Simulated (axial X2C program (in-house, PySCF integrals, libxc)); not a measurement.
# InAl: from the state search to constants

What are the state, bond length, wavenumber and bond energy of InAl, and what does spin–orbit coupling change?

Computed with an in-house X2C program for linear molecules on PySCF integrals. Level: all-electron X2C, In dyall-cv3z, Al dyall-v3z.

All values are calculated.

## 1. Input

File task.json:

```json
{
 "zs": [
  49,
  13
 ],
 "q": 0,
 "bas": [
  "dyall-cv3z",
  "dyall-v3z"
 ],
 "levels": [
  "PBE0",
  "HF",
  "B97-3"
 ],
 "cc": true,
 "r0": 2.68,
 "thr": -1.0,
 "nmax": 90,
 "npts": 10,
 "nst": 2,
 "ntry": 6
}
```

Keys: zs atomic numbers; q charge; bas basis sets; levels methods (HF also brings MP2); cc coupled cluster on or off; r0 starting distance in Å; thr threshold in hartree for freezing inner shells (an s shell follows its p shell); nmax most natural virtual spinors; npts points asked for on the curve; nst determinants followed; ntry starts of the search.

Launch:

```console
$ python so2c.py task.json out
```

Spin-free means the one-electron spin-free X2C Hamiltonian; two-component (2c) means X2C with spin–orbit coupling and atomic mean-field two-electron Coulomb and Gaunt terms. Basis: In dyall-cv3z contracted to [11s12p9d4f1g], Al dyall-v3z contracted to [8s8p2d1f]; Gaussian nuclei, density fitting. Masses: In 114.904 u, Al 26.982 u.

Notation: σ, π±, δ± give the projection m of an orbital's angular momentum (0, ±1, ±2), α and β its spin, Λ and M_S the sums; ω is the projection of a spinor's total angular momentum and Ω the sum. Logs are in hartree.

The results follow Hamiltonian by Hamiltonian and level by level.

## 2. Which state to follow

Determinants are compared with PBE0 at 2.680 Å.

Spin-free determinants:

```tsv
ΔE (eV)	state	open shells
0.00	M_S = 1, Λ = 1	beyond closed shells: σα, π+α
0.00	M_S = 1, Λ = 0	beyond closed shells: π+α, π-α
0.14	M_S = 0, Λ = 1	beyond closed shells: σα, π+β
0.52	M_S = 0, Λ = 0	beyond closed shells: π+β, π-α
0.52	M_S = 0, Λ = 2	beyond closed shells: π+α, π+β
0.79	M_S = 0, Λ = 0	closed shell
1.85	M_S = 1, Λ = 2	beyond closed shells: 2 × π+α
```

Two-component determinants:

| ΔE (eV) | state | open shells |
| --- | --- | --- |
| 0.00 | Ω = 1 | excess of +ω over −ω: ω = -1/2, ω = 3/2 |
| 0.05 | Ω = 2 | excess of +ω over −ω: ω = 1/2, ω = 3/2 |
| 0.11 | Ω = 1 | excess of +ω over −ω: 2 × ω = 1/2 |
| 0.24 | Ω = 0 | closed shell |
| 0.63 | Ω = 0 | closed shell |
| 1.97 | Ω = 3 | excess of +ω over −ω: 2 × ω = 3/2 |
| 3.09 | Ω = 0 | excess of +ω over −ω: 3 × ω = 1/2, ω = -3/2 |

## 3. PBE0, spin-free

State followed: M_S = 1, Λ = 1 (beyond closed shells: σα, π+α). The scan is laid around 2.652 Å, a first estimate of the minimum, and this SCF restarts from the orbitals of the search.

The SCF at the reference distance of 2.652 Å:

```text
spin-free X2C-1e  PBE0
basis functions 178  fitting functions 958  grid points 5084
iter        total energy     max residual
   1      -6123.158675393     7.59e-01
   2      -6123.404268465     6.25e-03
   3      -6123.404460350     4.92e-03
   4      -6123.404760810     4.05e-04
   5      -6123.404762478     2.16e-04
   6      -6123.404763100     6.45e-05
   7      -6123.404763189     1.82e-05
   8      -6123.404763198     5.26e-06
   9      -6123.404763199     3.99e-06
converged
one-electron -8685.75861255  Coulomb 2614.78647774  exact exchange -44.19117903  xc functional -135.34774021  nuclear repulsion 127.10629086
```

Along the bond, energies from the lowest point:

```tsv
R (Å)	E (eV)	μ (D)	HOMO (eV)	LUMO (eV)	iterations
2.307	1.0170	-0.18	-4.42	-3.51	12
2.413	0.5939	-0.22	-4.46	-3.37	12
2.493	0.3728	-0.25	-4.49	-3.27	12
2.572	0.2157	-0.29	-4.51	-3.18	12
2.652	0.1095	-0.34	-4.52	-3.09	9
2.745	0.0357	-0.39	-4.41	-3.00	11
2.838	0.0035	-0.45	-4.31	-2.92	11
2.897	0.0000	-0.49	-4.25	-2.87	12
2.957	0.0071	-0.53	-4.19	-2.83	9
3.103	0.0583	-0.61	-4.06	-2.73	11
3.215	0.1212	-0.68	-3.97	-2.66	10
3.315	0.1873	-0.73	-3.90	-2.61	9
```

Dipoles are positive if Al is the positive end.

Outer orbitals at the reference distance:

```json
{"symmetry": "δ+α", "occupied": "yes", "ε (eV)": "-21.05", "atomic character": "100% In d"}
{"symmetry": "δ-α", "occupied": "yes", "ε (eV)": "-21.03", "atomic character": "100% In d"}
{"symmetry": "σα", "occupied": "yes", "ε (eV)": "-21.01", "atomic character": "99% In d"}
{"symmetry": "δ-β", "occupied": "yes", "ε (eV)": "-20.99", "atomic character": "100% In d"}
{"symmetry": "δ+β", "occupied": "yes", "ε (eV)": "-20.99", "atomic character": "100% In d"}
{"symmetry": "π+α", "occupied": "yes", "ε (eV)": "-20.98", "atomic character": "100% In d"}
{"symmetry": "π-α", "occupied": "yes", "ε (eV)": "-20.96", "atomic character": "100% In d"}
{"symmetry": "σβ", "occupied": "yes", "ε (eV)": "-20.89", "atomic character": "99% In d"}
{"symmetry": "π-β", "occupied": "yes", "ε (eV)": "-20.87", "atomic character": "100% In d"}
{"symmetry": "π+β", "occupied": "yes", "ε (eV)": "-20.87", "atomic character": "100% In d"}
{"symmetry": "σα", "occupied": "yes", "ε (eV)": "-11.18", "atomic character": "46% In s, 36% Al s, 8% Al p"}
{"symmetry": "σβ", "occupied": "yes", "ε (eV)": "-10.06", "atomic character": "50% In s, 34% Al s, 8% Al p"}
{"symmetry": "σα", "occupied": "yes", "ε (eV)": "-7.94", "atomic character": "37% Al s, 28% In s, 17% In p"}
{"symmetry": "σβ", "occupied": "yes", "ε (eV)": "-6.87", "atomic character": "40% Al s, 27% In s, 16% In p"}
{"symmetry": "π+α", "occupied": "yes", "ε (eV)": "-4.53", "atomic character": "50% Al p, 44% In p, 3% In d"}
{"symmetry": "σα", "occupied": "yes", "ε (eV)": "-4.52", "atomic character": "45% Al p, 41% In p, 7% In s"}
{"symmetry": "π-α", "occupied": "no", "ε (eV)": "-3.09", "atomic character": "48% Al p, 47% In p, 2% In d"}
{"symmetry": "π+β", "occupied": "no", "ε (eV)": "-2.39", "atomic character": "50% In p, 46% Al p"}
{"symmetry": "π-β", "occupied": "no", "ε (eV)": "-2.39", "atomic character": "50% In p, 46% Al p"}
{"symmetry": "σβ", "occupied": "no", "ε (eV)": "-2.01", "atomic character": "44% Al p, 41% In p, 7% In s"}
```

PBE0 fields in the half plane through the axis: z from -2.4 to 4.8 Å across, distance from the axis 0.15 to 2.25 Å upwards; In lies at z = 0 and Al at z = 2.652 Å; the ELF is damped to zero where the density is low.

log10 density (e/bohr³). Ten even steps from '0' (-3.90 ) to '9' (1.81 ):
```
0001111111111111111111000
0011122222222222222221110
0112222333222222222222111
1122233333333333333332211
1122334444433333333333221
1223345555544444444433322
1223445777544444565443322
1233456797654445787443322
```

ELF. Ten even steps from ' ' (0.01 ) to '@' (0.99 ):
```
    ..::::--::::..............::::::------::..    
  ..--++++++==----::::::::::----====++******++--..
..==**####**++==----------====++++**##%%%%%%##**--
==##%%%%##**==--::::----==++******##%%@@@@@@@@%%**
**%%%%%%##==::::::::::--++**##**====##@@@@@@@@@@%%
##%%@@%%++--::--==--::::++####::      ++@@@@@@@@@@
%%@@@@##==::==######==::==##==  ++##::  %%@@@@@@@@
%%@@@@##==::**--##--**::==##::::%%==%%  ++@@@@@@@@
```

Re = 2.886 Å, ωe = 196.6 cm⁻¹, ωexe = 0.751 cm⁻¹, Be = 0.09263 cm⁻¹, De = 1.35 eV, μ = -0.48 D.

## 4. HF, spin-free

The SCF at the reference distance of 2.652 Å:

```text
spin-free X2C-1e  HF
basis functions 178  fitting functions 958  grid points 5084
iter        total energy     max residual
   1      -6120.630560096     1.98e-01
   2      -6120.655122546     4.65e-03
   3      -6120.656069817     2.40e-03
   4      -6120.656220482     9.55e-04
   5      -6120.656247005     5.47e-04
   6      -6120.656258008     1.88e-04
   7      -6120.656260183     1.28e-04
   8      -6120.656261124     9.92e-05
   9      -6120.656262180     6.85e-05
  10      -6120.656262970     2.89e-05
  11      -6120.656263082     1.56e-05
  12      -6120.656263102     8.76e-06
  13      -6120.656263107     2.24e-06
  14      -6120.656263108     5.87e-07
converged
one-electron -8684.99109683  Coulomb 2614.09351170  exact exchange -176.86496883  xc functional 0.00000000  nuclear repulsion 127.10629086
```

Re = 2.939 Å, ωe = 195.8 cm⁻¹, ωexe = 0.621 cm⁻¹, Be = 0.0893 cm⁻¹, De = 0.649 eV, μ = -0.39 D.

## 5. B97-3, spin-free

Output at 2.652 Å:

```text
spin-free X2C-1e  B97-3
basis functions 178  fitting functions 958  grid points 5084
iter        total energy     max residual
   1      -6123.482694413     4.46e-02
   2      -6123.483702693     2.22e-03
   3      -6123.483722521     1.66e-03
   4      -6123.483760559     2.53e-04
   5      -6123.483761510     1.93e-04
   6      -6123.483762070     2.83e-05
   7      -6123.483762105     2.23e-05
   8      -6123.483762119     9.86e-06
   9      -6123.483762122     1.91e-06
  10      -6123.483762122     6.50e-07
converged
one-electron -8685.88576465  Coulomb 2614.92231982  exact exchange -47.60300587  xc functional -132.02360228  nuclear repulsion 127.10629086
```

Re = 2.917 Å, ωe = 190.0 cm⁻¹, ωexe = 0.785 cm⁻¹, Be = 0.09065 cm⁻¹, De = 1.26 eV, μ = -0.59 D.

## 6. MP2 and beyond, spin-free

Correlated methods: 6 electrons correlated (frozen shells, counted by type: In 4 s, 3 p, 2 d; Al 2 s, 1 p), 232 virtual spinors in MP2, 90 natural virtuals in coupled cluster.

Output of the correlated part at 2.652 Å:

```text
correlated 6  virtual 232  natural virtual 90  E(MP2) -0.087875193  MP2 remainder -0.001669340
iter   CCSD correlation   residual
   1     -0.102142859   1.41e-01
   2     -0.109274103   6.06e-02
   3     -0.110070570   1.77e-02
   4     -0.110257498   5.63e-03
   5     -0.110242960   2.05e-03
   6     -0.110241767   6.65e-04
   7     -0.110246691   2.25e-04
   8     -0.110245263   1.00e-04
   9     -0.110245093   4.44e-05
  10     -0.110245015   2.00e-05
  11     -0.110245208   9.59e-06
  12     -0.110245302   4.45e-06
  13     -0.110245323   2.18e-06
  14     -0.110245315   9.62e-07
(T) -0.005489130  T1 0.0294  D1 0.0503  max T2 0.101
```

T1 in the output is the amplitude norm over the root of the electron number; divide by √2 for the Lee–Taylor value.

MP2: Re = 2.891 Å, ωe = 207.3 cm⁻¹, Be = 0.09229 cm⁻¹, De = 1.16 eV.

CCSD: Re = 2.906 Å, ωe = 201.5 cm⁻¹, ωexe = 0.799 cm⁻¹, Be = 0.09137 cm⁻¹, De = 1.11 eV. T1 at Re = 0.022 (Lee–Taylor, the printed value over √2).

CCSD(T): Re = 2.905 Å, ωe = 201.3 cm⁻¹, ωexe = 0.852 cm⁻¹, Be = 0.09144 cm⁻¹, De = 1.21 eV. T1 at Re = 0.022 (Lee–Taylor, the printed value over √2).

## 7. A higher determinant, spin-free

State: M_S = 1, Λ = 0 (beyond closed shells: π+α, π-α).

Output at the reference distance:

```text
spin-free X2C-1e  PBE0
basis functions 178  fitting functions 958  grid points 5084
iter        total energy     max residual
   1      -6123.163674253     7.61e-01
   2      -6123.405256706     6.31e-03
   3      -6123.405389901     5.23e-03
   4      -6123.405855219     4.44e-04
   5      -6123.405856030     2.92e-04
   6      -6123.405856646     2.51e-04
   7      -6123.405858075     1.53e-05
   8      -6123.405858086     7.50e-06
   9      -6123.405858089     5.66e-06
  10      -6123.405858091     5.12e-06
converged
one-electron -8685.18510745  Coulomb 2614.18477199  exact exchange -44.18229858  xc functional -135.32951492  nuclear repulsion 127.10629086
```

```tsv
R (Å)	E above the lowest PBE0 point (eV)
2.493	0.127
2.572	0.084
2.652	0.080
2.745	0.110
2.838	0.167
2.897	0.213
2.957	0.266
3.103	0.408
3.215	0.524
```

Re = 2.622 Å, ωe = 248.7 cm⁻¹, Be = 0.1122 cm⁻¹, μ = -0.51 D. Te = 0.08 eV. As a difference of two determinants it need not be a gap between pure terms.

## 8. The spin-free curves together

Energy (eV) of the followed determinant, spin-free, from each level's lowest point:

```tsv
R (Å)	PBE0	HF	MP2	CCSD	CCSD(T)	B97-3
2.307	1.017	1.233	1.138	n/a	n/a	1.093
2.413	0.594	0.751	0.671	n/a	n/a	0.653
2.493	0.373	0.493	0.424	n/a	n/a	0.420
2.572	0.216	0.304	0.248	n/a	n/a	0.252
2.652	0.110	0.170	0.128	0.138	0.137	0.136
2.745	0.036	0.070	0.043	0.050	0.049	0.051
2.838	0.004	0.017	0.005	0.008	0.008	0.009
2.897	0.000	0.002	0.000	0.000	0.000	0.000
2.957	0.007	0.000	0.007	0.004	0.004	0.002
3.103	0.058	0.035	0.062	0.052	0.052	0.041
3.215	0.121	0.090	0.132	0.114	0.114	0.095
3.315	0.187	0.154	0.205	n/a	n/a	0.154
```

[end of part 1 of 2]

Time and hardware: 13 timed runs behind this (inputs of 2 atoms) needed 6.9 to 39 s of wall time each (median 17 s), on one thread of Arm Neoverse V1. The hosts were shared with other jobs, which can slow a run.
